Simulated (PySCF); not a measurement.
# B₂ClH₄N: core binding energies at several levels of theory, part 2 of 3

PySCF 2.14.0. Atoms count from 0.

## 6. Core holes by ΔSCF: PBE, X2C

What the job is given:

```
{"job": {"kind": "xps", "xc": "PBE"}, "charge": 0, "multiplicity": 1}
B     -1.172227     0.678341    -0.000904
N      0.089822     0.089408    -0.267463
B      1.270038     0.300669     0.488167
Cl     2.760882    -0.511530     0.022139
H     -2.105277     0.419359    -0.722698
H     -1.282471     1.421947     0.942256
H      0.163171    -0.535586    -1.066259
H      1.274662     1.024673     1.446481
```

With the program's defaults for keys left out, this is: delta-SCF UKS PBE, pcX-2 on the ionised atom, pcseg-1 elsewhere, spin-free X2C.

What it wrote:

```text
ground state, core basis on atom 0 (B), 111 functions
  cycle   1  E = -568.05555276  |g| = 3.50e-01
  cycle   2  E = -568.01857133  |g| = 5.45e-01
  cycle   3  E = -568.08570760  |g| = 1.12e-01
  cycle   4  E = -568.08890468  |g| = 2.17e-02
  cycle   5  E = -568.08901091  |g| = 9.67e-03
  cycle   6  E = -568.08903930  |g| = 1.64e-03
  cycle   7  E = -568.08904080  |g| = 2.48e-04
  E(ground) = -568.08914501 Eh
hole in B 1s of atom 0
  cycle   1  E = -560.48501674  |g| = 1.17e+00
  cycle   2  E = -558.11874949  |g| = 2.04e+00
  cycle   3  E = -560.63442526  |g| = 6.07e-01
  cycle   4  E = -560.86553517  |g| = 2.63e-01
  cycle   5  E = -560.85504324  |g| = 3.00e-01
  cycle   6  E = -560.89975096  |g| = 3.57e-02
  cycle   7  E = -560.90022508  |g| = 2.18e-02
  cycle   8  E = -560.90056381  |g| = 4.90e-03
  cycle   9  E = -560.90059127  |g| = 1.98e-03
  cycle  10  E = -560.90060073  |g| = 1.04e-03
  cycle  11  E = -560.90060211  |g| = 2.18e-04
  E(ion) = -560.90075407 Eh   <S^2> = 0.8050   hole on atom = 1.000   binding energy = 195.606 eV
ground state, core basis on atom 1 (N), 111 functions
  cycle   1  E = -568.10448378  |g| = 9.17e-02
  cycle   2  E = -568.10413301  |g| = 4.63e-02
  cycle   3  E = -568.10375053  |g| = 6.31e-02
  cycle   4  E = -568.10460267  |g| = 3.78e-03
  cycle   5  E = -568.10460894  |g| = 5.35e-04
  cycle   6  E = -568.10460959  |g| = 1.45e-04
  E(ground) = -568.10472615 Eh
hole in N 1s of atom 1
  cycle   1  E = -552.52536182  |g| = 1.88e+00
  cycle   2  E = -551.32852462  |g| = 2.41e+00
  cycle   3  E = -553.09087870  |g| = 4.92e-01
  cycle   4  E = -553.08514001  |g| = 4.69e-01
  cycle   5  E = -553.22140776  |g| = 7.40e-02
  cycle   6  E = -553.22391176  |g| = 1.40e-02
  cycle   7  E = -553.22402019  |g| = 4.09e-03
  cycle   8  E = -553.22402852  |g| = 5.91e-04
  cycle   9  E = -553.22402959  |g| = 1.92e-04
  E(ion) = -553.22418466 Eh   <S^2> = 0.7585   hole on atom = 1.000   binding energy = 404.920 eV
ground state, core basis on atom 2 (B), 111 functions
  cycle   1  E = -568.09020714  |g| = 6.39e-02
  cycle   2  E = -568.08964396  |g| = 5.93e-02
  cycle   3  E = -568.09022938  |g| = 3.23e-02
  cycle   4  E = -568.09044662  |g| = 8.19e-03
  cycle   5  E = -568.09046553  |g| = 9.41e-04
  cycle   6  E = -568.09046601  |g| = 9.90e-05
  E(ground) = -568.09080137 Eh
hole in B 1s of atom 2
  cycle   1  E = -560.44386792  |g| = 1.18e+00
  cycle   2  E = -557.92768087  |g| = 2.19e+00
  cycle   3  E = -560.64685656  |g| = 5.70e-01
  cycle   4  E = -560.83800079  |g| = 2.25e-01
  cycle   5  E = -560.84342271  |g| = 2.04e-01
  cycle   6  E = -560.85917527  |g| = 8.01e-02
  cycle   7  E = -560.86251718  |g| = 2.61e-02
  cycle   8  E = -560.86302309  |g| = 3.59e-03
  cycle   9  E = -560.86303490  |g| = 8.94e-04
  cycle  10  E = -560.86303404  |g| = 3.66e-04
  E(ion) = -560.86336063 Eh   <S^2> = 0.7752   hole on atom = 1.000   binding energy = 196.669 eV
ground state, core basis on atom 3 (Cl), 122 functions
  cycle   1  E = -568.28106244  |g| = 4.13e-01
  cycle   2  E = -568.28115006  |g| = 4.84e-02
  cycle   3  E = -568.28100436  |g| = 4.15e-02
  cycle   4  E = -568.28134636  |g| = 1.35e-02
  cycle   5  E = -568.28139105  |g| = 3.04e-03
  cycle   6  E = -568.28139403  |g| = 7.25e-04
  cycle   7  E = -568.28139343  |g| = 1.61e-04
  E(ground) = -568.28150493 Eh
hole in Cl 1s of atom 3
  cycle   1  E = -463.23277363  |g| = 5.56e+00
  cycle   2  E = -462.12308012  |g| = 2.77e+00
  cycle   3  E = -454.32329427  |g| = 2.80e+00
  cycle   4  E = -464.35802493  |g| = 4.36e-01
  cycle   5  E = -464.42426145  |g| = 3.45e-01
  cycle   6  E = -464.47413254  |g| = 1.44e-01
  cycle   7  E = -464.48235575  |g| = 4.56e-02
  cycle   8  E = -464.48338821  |g| = 1.08e-02
  cycle   9  E = -464.48344252  |g| = 2.49e-03
  cycle  10  E = -464.48344624  |g| = 5.47e-04
  cycle  11  E = -464.48344559  |g| = 1.01e-04
  E(ion) = -464.48351339 Eh   <S^2> = 0.7509   hole on atom = 1.000   binding energy = 2824.487 eV
hole in Cl 2p of atom 3
  cycle   1  E = -560.25146323  |g| = 1.67e+00
  cycle   2  E = -559.15254126  |g| = 1.86e+00
  cycle   3  E = -560.49064213  |g| = 5.46e-01
  cycle   4  E = -560.67202593  |g| = 2.68e-01
  cycle   5  E = -560.70055291  |g| = 1.39e-01
  cycle   6  E = -560.70870172  |g| = 4.26e-02
  cycle   7  E = -560.70950429  |g| = 9.56e-03
  cycle   8  E = -560.70954702  |g| = 2.87e-03
  cycle   9  E = -560.70955189  |g| = 3.72e-04
  E(ion) = -560.70961442 Eh   <S^2> = 0.7513   hole on atom = 1.001   binding energy = 206.042 eV
  2p3/2 = 205.387 eV   2p1/2 = 207.047 eV
```

Wall time 8.6 s (1 thread of Arm Neoverse V2, shared host); peak memory 0.43 GiB.

Binding energies by hole, beside the orbital energy of the ground state; the difference holds orbital relaxation and, for a density functional, its self-interaction error:

```
       hole  stands for                environment  ΔSCF (eV; 2p as the shell's mean)  −ε (eV)   ⟨S²⟩
  B1s on B0          B0     boron bonded to N, 2 H                             195.61    177.6  0.805
  N1s on N1          N1  nitrogen bonded to 2 B, H                             404.92    381.5  0.759
  B1s on B2          B2   boron bonded to Cl, N, H                             196.67    178.7  0.775
Cl1s on Cl3         Cl3       chlorine bonded to B                            2824.49   2748.6  0.751
Cl2p on Cl3         Cl3       chlorine bonded to B                             205.94    190.4  0.751
```

With the spin-orbit splitting: Cl3 2p3/2 205.39, 2p1/2 207.05 eV. The table gives each 2p level as the mean over the whole 2p shell (two parts 2p3/2, one part 2p1/2), which differs a little from the single hole in the log.

## 7. X-ray photoelectron lines: HF, X2C

The job, as its differences from that of step 6:

```diff
@@ -1,2 +1,2 @@
-{"job": {"kind": "xps", "xc": "PBE"}, "charge": 0, "multiplicity": 1}
+{"job": {"kind": "xps", "xc": "HF"}, "charge": 0, "multiplicity": 1}
 B     -1.172227     0.678341    -0.000904
```

With the program's defaults for keys left out, this is: delta-SCF UKS HF, pcX-2 on the ionised atom, pcseg-1 elsewhere, spin-free X2C.

What it wrote:

```text
ground state, core basis on atom 0 (B), 111 functions
  cycle   1  E = -566.95801364  |g| = 3.76e-01
  cycle   2  E = -567.00938300  |g| = 1.23e-01
  cycle   3  E = -567.01445116  |g| = 3.92e-02
  cycle   4  E = -567.01509429  |g| = 5.77e-03
  cycle   5  E = -567.01511155  |g| = 1.98e-03
  cycle   6  E = -567.01511356  |g| = 7.65e-04
  cycle   7  E = -567.01511389  |g| = 2.29e-04
  E(ground) = -567.01511389 Eh
hole in B 1s of atom 0
  cycle   1  E = -559.39180126  |g| = 1.14e+00
  cycle   2  E = -559.68458976  |g| = 4.69e-01
  cycle   3  E = -559.77513307  |g| = 1.38e-01
  cycle   4  E = -559.78346107  |g| = 3.79e-02
  cycle   5  E = -559.78444966  |g| = 1.54e-02
  cycle   6  E = -559.78501227  |g| = 1.16e-02
  cycle   7  E = -559.78563864  |g| = 9.05e-03
  cycle   8  E = -559.78619001  |g| = 7.91e-03
  cycle   9  E = -559.78685430  |g| = 6.58e-03
  cycle  10  E = -559.78771991  |g| = 5.15e-03
  cycle  11  E = -559.78773198  |g| = 2.30e-03
  cycle  12  E = -559.78776884  |g| = 1.54e-03
  cycle  13  E = -559.78777121  |g| = 2.43e-04
  E(ion) = -559.78777121 Eh   <S^2> = 0.9917   hole on atom = 1.000   binding energy = 196.666 eV
ground state, core basis on atom 1 (N), 111 functions
  cycle   1  E = -567.03311641  |g| = 2.94e-02
  cycle   2  E = -567.03318424  |g| = 4.41e-03
  cycle   3  E = -567.03318804  |g| = 2.60e-03
  cycle   4  E = -567.03318936  |g| = 3.12e-04
  E(ground) = -567.03318936 Eh
hole in N 1s of atom 1
  cycle   1  E = -551.44699659  |g| = 1.85e+00
  cycle   2  E = -551.87167673  |g| = 1.00e+00
  cycle   3  E = -552.13758096  |g| = 1.05e-01
  cycle   4  E = -552.14156257  |g| = 2.09e-02
  cycle   5  E = -552.14205141  |g| = 1.10e-02
  cycle   6  E = -552.14222802  |g| = 4.17e-03
  cycle   7  E = -552.14225381  |g| = 1.44e-03
  cycle   8  E = -552.14225690  |g| = 4.17e-04
  E(ion) = -552.14225690 Eh   <S^2> = 0.7743   hole on atom = 1.000   binding energy = 405.203 eV
ground state, core basis on atom 2 (B), 111 functions
  cycle   1  E = -567.01808856  |g| = 3.14e-02
  cycle   2  E = -567.01823753  |g| = 1.04e-02
  cycle   3  E = -567.01825931  |g| = 3.65e-03
  cycle   4  E = -567.01826239  |g| = 5.03e-04
  cycle   5  E = -567.01826252  |g| = 2.16e-04
  E(ground) = -567.01826252 Eh
hole in B 1s of atom 2
  cycle   1  E = -559.34521640  |g| = 1.15e+00
  cycle   2  E = -559.58569413  |g| = 5.90e-01
  cycle   3  E = -559.73226286  |g| = 1.49e-01
  cycle   4  E = -559.74333401  |g| = 2.77e-02
  cycle   5  E = -559.74407505  |g| = 1.59e-02
  cycle   6  E = -559.74452794  |g| = 1.11e-02
  cycle   7  E = -559.74499253  |g| = 7.37e-03
  cycle   8  E = -559.74530388  |g| = 5.60e-03
  cycle   9  E = -559.74555520  |g| = 4.03e-03
  cycle  10  E = -559.74575137  |g| = 2.41e-03
  cycle  11  E = -559.74580483  |g| = 1.21e-03
  cycle  12  E = -559.74581773  |g| = 3.20e-04
  E(ion) = -559.74581773 Eh   <S^2> = 0.8660   hole on atom = 1.000   binding energy = 197.893 eV
ground state, core basis on atom 3 (Cl), 122 functions
  cycle   1  E = -567.20557881  |g| = 1.15e-01
  cycle   2  E = -567.20576034  |g| = 9.44e-03
  cycle   3  E = -567.20576844  |g| = 2.32e-03
  cycle   4  E = -567.20576954  |g| = 6.89e-04
  cycle   5  E = -567.20576979  |g| = 2.82e-04
  E(ground) = -567.20576979 Eh
hole in Cl 1s of atom 3
  cycle   1  E = -462.00027308  |g| = 5.42e+00
  cycle   2  E = -463.09992640  |g| = 1.13e+00
  cycle   3  E = -463.20755648  |g| = 1.01e-01
  cycle   4  E = -463.20940636  |g| = 1.84e-02
  cycle   5  E = -463.20953670  |g| = 5.58e-03
  cycle   6  E = -463.20955541  |g| = 1.74e-03
  cycle   7  E = -463.20955849  |g| = 6.06e-04
  cycle   8  E = -463.20955903  |g| = 2.22e-04
  E(ion) = -463.20955903 Eh   <S^2> = 0.7526   hole on atom = 1.000   binding energy = 2829.881 eV
hole in Cl 2p of atom 3
  cycle   1  E = -559.18045846  |g| = 1.63e+00
  cycle   2  E = -559.58026798  |g| = 5.43e-01
  cycle   3  E = -559.62213549  |g| = 3.13e-02
  cycle   4  E = -559.62263895  |g| = 1.41e-02
  cycle   5  E = -559.62275614  |g| = 5.77e-03
  cycle   6  E = -559.62279486  |g| = 2.27e-03
  cycle   7  E = -559.62280287  |g| = 7.88e-04
  cycle   8  E = -559.62280382  |g| = 3.11e-04
  E(ion) = -559.62280382 Eh   <S^2> = 0.7577   hole on atom = 1.001   binding energy = 206.343 eV
  2p3/2 = 205.790 eV   2p1/2 = 207.395 eV
```

Run time: 7.8 s. Hardware: 1 thread of Arm Neoverse V2, shared host; peak memory 0.43 GiB.

The holes in one table. −ε is the ground-state orbital energy:

```
       hole  stands for                environment  ΔSCF (eV; 2p as the shell's mean)  −ε (eV)   ⟨S²⟩
  B1s on B0          B0     boron bonded to N, 2 H                  196.67 (doubtful)    207.4  0.992
  N1s on N1          N1  nitrogen bonded to 2 B, H                             405.20    424.1  0.774
  B1s on B2          B2   boron bonded to Cl, N, H                  197.89 (doubtful)    208.8  0.866
Cl1s on Cl3         Cl3       chlorine bonded to B                            2829.88   2862.8  0.753
Cl2p on Cl3         Cl3       chlorine bonded to B                             206.32    218.4  0.758
```

Doubtful: the ion did not converge, its hole moved, or its ⟨S²⟩ is well above 0.75.

With the spin-orbit splitting: Cl3 2p3/2 205.79, 2p1/2 207.40 eV. The table gives each 2p level as the mean over the whole 2p shell (two parts 2p3/2, one part 2p1/2), which differs a little from the single hole in the log.

## 8. Core holes by ΔSCF: SCAN, X2C

The job, as its differences from that of step 7:

```diff
@@ -1,2 +1,2 @@
-{"job": {"kind": "xps", "xc": "HF"}, "charge": 0, "multiplicity": 1}
+{"job": {"kind": "xps", "basis": "pcX-1"}, "charge": 0, "multiplicity": 1}
 B     -1.172227     0.678341    -0.000904
```

Level: delta-SCF UKS SCAN, pcX-1 on the ionised atom, pcseg-1 elsewhere, spin-free X2C.

What it wrote:

```text
ground state, core basis on atom 0 (B), 90 functions
  cycle   1  E = -568.37594194  |g| = 3.59e-01
  cycle   2  E = -568.34996561  |g| = 4.94e-01
  cycle   3  E = -568.40615022  |g| = 8.42e-02
  cycle   4  E = -568.40803509  |g| = 1.78e-02
  cycle   5  E = -568.40811142  |g| = 7.79e-03
  cycle   6  E = -568.40812753  |g| = 1.67e-03
  cycle   7  E = -568.40812890  |g| = 2.87e-04
  E(ground) = -568.41819583 Eh
hole in B 1s of atom 0
  cycle   1  E = -560.78508539  |g| = 1.15e+00
  cycle   2  E = -558.72204051  |g| = 1.85e+00
  cycle   3  E = -560.93534862  |g| = 5.82e-01
  cycle   4  E = -561.16606144  |g| = 1.93e-01
  cycle   5  E = -561.15492887  |g| = 2.49e-01
  cycle   6  E = -561.18655067  |g| = 2.09e-02
  cycle   7  E = -561.18688654  |g| = 1.34e-02
  cycle   8  E = -561.18708977  |g| = 9.53e-03
  cycle   9  E = -561.18722174  |g| = 5.82e-03
  cycle  10  E = -561.18731786  |g| = 4.68e-03
  cycle  11  E = -561.18737820  |g| = 1.91e-03
  cycle  12  E = -561.18738631  |g| = 6.67e-04
  cycle  13  E = -561.18738756  |g| = 2.76e-04
  E(ion) = -561.19738071 Eh   <S^2> = 0.8660   hole on atom = 1.000   binding energy = 196.488 eV
ground state, core basis on atom 1 (N), 90 functions
  cycle   1  E = -568.40936639  |g| = 3.75e-02
  cycle   2  E = -568.40884908  |g| = 5.99e-02
  cycle   3  E = -568.40959271  |g| = 4.75e-03
  cycle   4  E = -568.40959733  |g| = 2.34e-03
  cycle   5  E = -568.40959742  |g| = 2.18e-04
  E(ground) = -568.41664366 Eh
hole in N 1s of atom 1
  cycle   1  E = -552.79872152  |g| = 1.86e+00
  cycle   2  E = -552.09428229  |g| = 2.07e+00
  cycle   3  E = -553.40611131  |g| = 4.38e-01
  cycle   4  E = -553.44462224  |g| = 2.82e-01
  cycle   5  E = -553.49483372  |g| = 5.21e-02
  cycle   6  E = -553.49634249  |g| = 8.24e-03
  cycle   7  E = -553.49638217  |g| = 2.71e-03
  cycle   8  E = -553.49638647  |g| = 8.63e-04
  cycle   9  E = -553.49638841  |g| = 2.37e-04
  E(ion) = -553.50202986 Eh   <S^2> = 0.7650   hole on atom = 1.000   binding energy = 405.847 eV
ground state, core basis on atom 2 (B), 90 functions
  cycle   1  E = -568.40666664  |g| = 3.51e-02
  cycle   2  E = -568.40621237  |g| = 5.26e-02
  cycle   3  E = -568.40686681  |g| = 6.38e-03
  cycle   4  E = -568.40687783  |g| = 1.03e-03
  cycle   5  E = -568.40687844  |g| = 4.27e-04
  E(ground) = -568.41756949 Eh
hole in B 1s of atom 2
  cycle   1  E = -560.73708559  |g| = 1.16e+00
  cycle   2  E = -558.57948298  |g| = 1.98e+00
  cycle   3  E = -560.93388234  |g| = 5.56e-01
  cycle   4  E = -561.12938466  |g| = 1.74e-01
  cycle   5  E = -561.13514058  |g| = 1.42e-01
  cycle   6  E = -561.07084884  |g| = 5.44e-01
  cycle   7  E = -561.14372822  |g| = 4.70e-02
  cycle   8  E = -561.14486134  |g| = 1.34e-02
  cycle   9  E = -561.14502478  |g| = 6.65e-03
  cycle  10  E = -561.14509093  |g| = 4.36e-03
  cycle  11  E = -561.14512894  |g| = 1.74e-03
  cycle  12  E = -561.14513543  |g| = 5.08e-04
  cycle  13  E = -561.14513583  |g| = 1.63e-04
  E(ion) = -561.15410732 Eh   <S^2> = 0.8063   hole on atom = 1.000   binding energy = 197.649 eV
ground state, core basis on atom 3 (Cl), 102 functions
  cycle   1  E = -568.59022373  |g| = 3.13e-01
  cycle   2  E = -568.59032462  |g| = 2.86e-02
  cycle   3  E = -568.59018797  |g| = 3.00e-02
  cycle   4  E = -568.59041606  |g| = 9.50e-03
  cycle   5  E = -568.59043144  |g| = 1.96e-03
  cycle   6  E = -568.59043389  |g| = 3.12e-04
  E(ground) = -568.58339679 Eh
hole in Cl 1s of atom 3
  cycle   1  E = -463.38237470  |g| = 5.47e+00
  cycle   2  E = -464.01389673  |g| = 2.06e+00
  cycle   3  E = -464.43655798  |g| = 6.51e-01
  cycle   4  E = -464.55528752  |g| = 3.50e-01
  cycle   5  E = -464.61062446  |g| = 1.17e-01
  cycle   6  E = -464.61667244  |g| = 2.12e-02
  cycle   7  E = -464.61683306  |g| = 9.87e-03
  cycle   8  E = -464.61688243  |g| = 2.42e-03
  cycle   9  E = -464.61688583  |g| = 7.45e-04
  cycle  10  E = -464.61688706  |g| = 9.33e-05
  E(ion) = -464.61957379 Eh   <S^2> = 0.7521   hole on atom = 1.000   binding energy = 2829.000 eV
hole in Cl 2p of atom 3
  cycle   1  E = -560.51755206  |g| = 1.70e+00
  cycle   2  E = -560.62985787  |g| = 1.15e+00
  cycle   3  E = -560.93409314  |g| = 2.64e-01
  cycle   4  E = -560.95405123  |g| = 1.83e-01
  cycle   5  E = -560.97017069  |g| = 2.85e-02
  cycle   6  E = -560.97056962  |g| = 6.39e-03
  cycle   7  E = -560.97059190  |g| = 1.52e-03
  cycle   8  E = -560.97059271  |g| = 2.74e-04
  E(ion) = -560.97338898 Eh   <S^2> = 0.7513   hole on atom = 1.001   binding energy = 207.079 eV
  2p3/2 = 206.485 eV   2p1/2 = 208.127 eV
```

Wall time 11 s (1 thread of Arm Neoverse V2, shared host); peak memory 0.43 GiB.

The holes in one table. −ε is the ground-state orbital energy:

```
       hole  stands for                environment  ΔSCF (eV; 2p as the shell's mean)  −ε (eV)   ⟨S²⟩
  B1s on B0          B0     boron bonded to N, 2 H                  196.49 (doubtful)    180.5  0.866
  N1s on N1          N1  nitrogen bonded to 2 B, H                             405.85    386.6  0.765
  B1s on B2          B2   boron bonded to Cl, N, H                             197.65    181.8  0.806
Cl1s on Cl3         Cl3       chlorine bonded to B                            2829.00   2763.9  0.752
Cl2p on Cl3         Cl3       chlorine bonded to B                             207.03    193.7  0.751
```

Doubtful: the ion did not converge, its hole moved, or its ⟨S²⟩ is well above 0.75.

With the spin-orbit splitting: Cl3 2p3/2 206.49, 2p1/2 208.13 eV. The table gives each 2p level as the mean over the whole 2p shell (two parts 2p3/2, one part 2p1/2), which differs a little from the single hole in the log.

(Continued in part 3 of 3.)
